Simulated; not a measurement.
**Bi: single points about a listed cell**

Aim: see how energy, forces, stress and gap of Bi answer to moves of single atoms, swapped elements, distortions that keep the symmetry, other functionals. Nothing is relaxed unless a step says so.

Method: DFT PBE, scalar-relativistic, plane waves, PAW.

1 further run of the same task is left out (set aside as unsound or not needed).

## 1. The starting structure

The structure is trigonal, space group R-3m (No. 166). The conventional cell has a = 4.546 Å, b = 4.546 Å, c = 11.862 Å, α = 90.00°, β = 90.00°, γ = 120.00°. Around Bi (site symmetry 3m) lie 6 Bi at 3.07 to 3.53 Å.

Coordinates:

```
CELL_PARAMETERS angstrom
2.27300 1.31232 3.95400
-2.27300 1.31232 3.95400
0.00000 -2.62463 3.95400
ATOMIC_POSITIONS crystal
Bi 0.23389 0.23389 0.23389
Bi 0.76611 0.76611 0.76611
```

The structure comes from the Crystallography Open Database.

## 2. One atom moved

What differs from the listed cell: atom 2 (Bi) moved by 0.04 Å.

The input, input.yaml:

```yaml
crystal:
  lattice:
    - [2.2729996784, 1.3123169762, 3.954]
    - [-2.2729996784, 1.3123169762, 3.954]
    - [0.0, -2.6246339523, 3.954]
  atoms:
    - { symbol: Bi, position: [0.23389, 0.23389, 0.23389] }
    - { symbol: Bi, position: [0.7699036267, 0.7699036267, 0.7699036267] }
basis:
  ecutwfc: 420
kpoints:
  mp_grid: { grid: [12, 12, 12] }
hamiltonian:
  xc: pbe
scf:
  occupations: { method: gaussian, width: 0.1 }
output:
  forces: true
  stress: true
  eigenvalues: true
```

Command:

```bash
dft run input.yaml --threads 1 --pin off --max-ram 1331MiB --backend cpu --events-out ev --progress --plain --runs-dir out
```

## 3. A change within the space group

The input, input.yaml:

```yaml
crystal:
  lattice:
    - [2.2494514017, 1.2987213723, 3.79441656]
    - [-2.2494514017, 1.2987213723, 3.79441656]
    - [0.0, -2.5974427446, 3.79441656]
  atoms:
    - { symbol: Bi, position: [0.2465354224, 0.2465354224, 0.2465354224] }
    - { symbol: Bi, position: [0.7534645776, 0.7534645776, 0.7534645776] }
basis:
  ecutwfc: 420
kpoints:
  mp_grid: { grid: [12, 12, 12] }
hamiltonian:
  xc: pbe
scf:
  occupations: { method: gaussian, width: 0.1 }
output:
  forces: true
  stress: true
  eigenvalues: true
```

## 4. Functional and cell changed: LDA

The input, input.yaml:

```yaml
crystal:
  lattice:
    - [2.3161184823, 1.3372116292, 4.02900738]
    - [-2.3161184823, 1.3372116292, 4.02900738]
    - [0.0, -2.6744232584, 4.02900738]
  atoms:
    - { symbol: Bi, position: [0.23389, 0.23389, 0.23389] }
    - { symbol: Bi, position: [0.76611, 0.76611, 0.76611] }
basis:
  ecutwfc: 420
kpoints:
  mp_grid: { grid: [12, 12, 12] }
hamiltonian:
  xc: lda
scf:
  occupations: { method: gaussian, width: 0.1 }
output:
  forces: true
  stress: true
  eigenvalues: true
```

## 5. Functional and cell changed: r2SCAN

The input, input.yaml:

```yaml
crystal:
  lattice:
    - [2.3773985536, 1.3725916949, 4.13560722]
    - [-2.3773985536, 1.3725916949, 4.13560722]
    - [0.0, -2.7451833897, 4.13560722]
  atoms:
    - { symbol: Bi, position: [0.23389, 0.23389, 0.23389] }
    - { symbol: Bi, position: [0.76611, 0.76611, 0.76611] }
basis:
  ecutwfc: 500
kpoints:
  mp_grid: { grid: [12, 12, 12] }
hamiltonian:
  xc: r2scan
scf:
  occupations: { method: gaussian, width: 0.1 }
output:
  forces: true
  stress: true
  eigenvalues: true
```

## 6. Substitution of an element, cell strained: Bi → P, first probe

The input, input.yaml:

```yaml
crystal:
  lattice:
    - [1.9113372935, 1.1035111009, 3.3248696559]
    - [-1.9113372935, 1.1035111009, 3.3248696559]
    - [0.0, -2.2070222018, 3.3248696559]
  atoms:
    - { symbol: P, position: [0.23389, 0.23389, 0.23389] }
    - { symbol: P, position: [0.76611, 0.76611, 0.76611] }
basis:
  ecutwfc: 420
kpoints:
  mp_grid: { grid: [6, 6, 6] }
hamiltonian:
  xc: pbe
scf:
  occupations: { method: gaussian, width: 0.1 }
output:
  forces: true
  stress: true
  eigenvalues: true
```

## 7. Substitution of an element, cell strained: Bi → P

Changes to input.yaml since step 6:

```diff
@@ -11,3 +11,3 @@
 kpoints:
-  mp_grid: { grid: [6, 6, 6] }
+  mp_grid: { grid: [15, 15, 15] }
 hamiltonian:
@@ -20 +20,2 @@
   eigenvalues: true
+  populations: true
```

## 8. Substitution of an element, cell strained: Bi → Sb, first probe

The input, input.yaml:

```yaml
crystal:
  lattice:
    - [2.2897139051, 1.3219669395, 3.9259292716]
    - [-2.2897139051, 1.3219669395, 3.9259292716]
    - [0.0, -2.6439338789, 3.9259292716]
  atoms:
    - { symbol: Sb, position: [0.2288318311, 0.2288318311, 0.2288318311] }
    - { symbol: Sb, position: [0.7711681689, 0.7711681689, 0.7711681689] }
basis:
  ecutwfc: 420
kpoints:
  mp_grid: { grid: [6, 6, 6] }
hamiltonian:
  xc: pbe
scf:
  occupations: { method: gaussian, width: 0.1 }
output:
  forces: true
  stress: true
  eigenvalues: true
```

## 9. One element swapped, cell strained: Bi → Sb

Changes to input.yaml since step 8:

```diff
@@ -11,3 +11,3 @@
 kpoints:
-  mp_grid: { grid: [6, 6, 6] }
+  mp_grid: { grid: [12, 12, 12] }
 hamiltonian:
@@ -20 +20,2 @@
   eigenvalues: true
+  populations: true
```

**Question.** What will these runs give? Wanted: for each run, case; energy; pressure; largest force.

**Answer**, as computed:

| step | case | energy (meV/atom) | pressure (GPa) | largest force (eV/Å) | gap on the mesh (eV) |
| --- | --- | --- | --- | --- | --- |
| 2 | one atom moved | +0.0 | 2.3 | 0.40 | 0.00 |
| 3 | a change within the space group | +42.1 | 3.0 | 0.21 | 0.00 |
| 4 | functional and cell changed: LDA | n/a | -4.0 | 0.19 | 0.00 |
| 5 | functional and cell changed: r2SCAN | n/a | -4.2 | 0.53 | 0.00 |
| 7 | substitution of an element, cell strained: Bi → P | n/a | -15.5 | 1.59 | 0.00 |
| 9 | one element swapped, cell strained: Bi → Sb | timeout |  |  |  |

Energies are counted from step 2, with the smearing taken to zero. Other atoms or functionals have another zero of energy (n/a). A gap of 0.00 means none on the mesh at this level.

Among the distorted cells of the listed formula and level the largest force, 0.40 eV/Å, comes in step 2, shared by 2 atoms. The distorted cells of the listed formula and level show no gap on the mesh. Spin-orbit coupling is left out for Bi.

Counted by bands, a gap of 0.02 eV stays open on the mesh in one run that reads as metallic: the smearing reaches across it.

Run times: 8 timed runs behind this (inputs of 2 atoms; 1 unconverged or failed) lasted 4.4 s to 1.9 min of wall time each (median 36 s), on one thread (processor not recorded). Of these: PBE single point (5 runs), 4.4 to 45 s each; LDA single point, 44 s; r2SCAN single point, 1.9 min. The times give a sense of scale, and aren't a controlled comparison. The program was a development build.
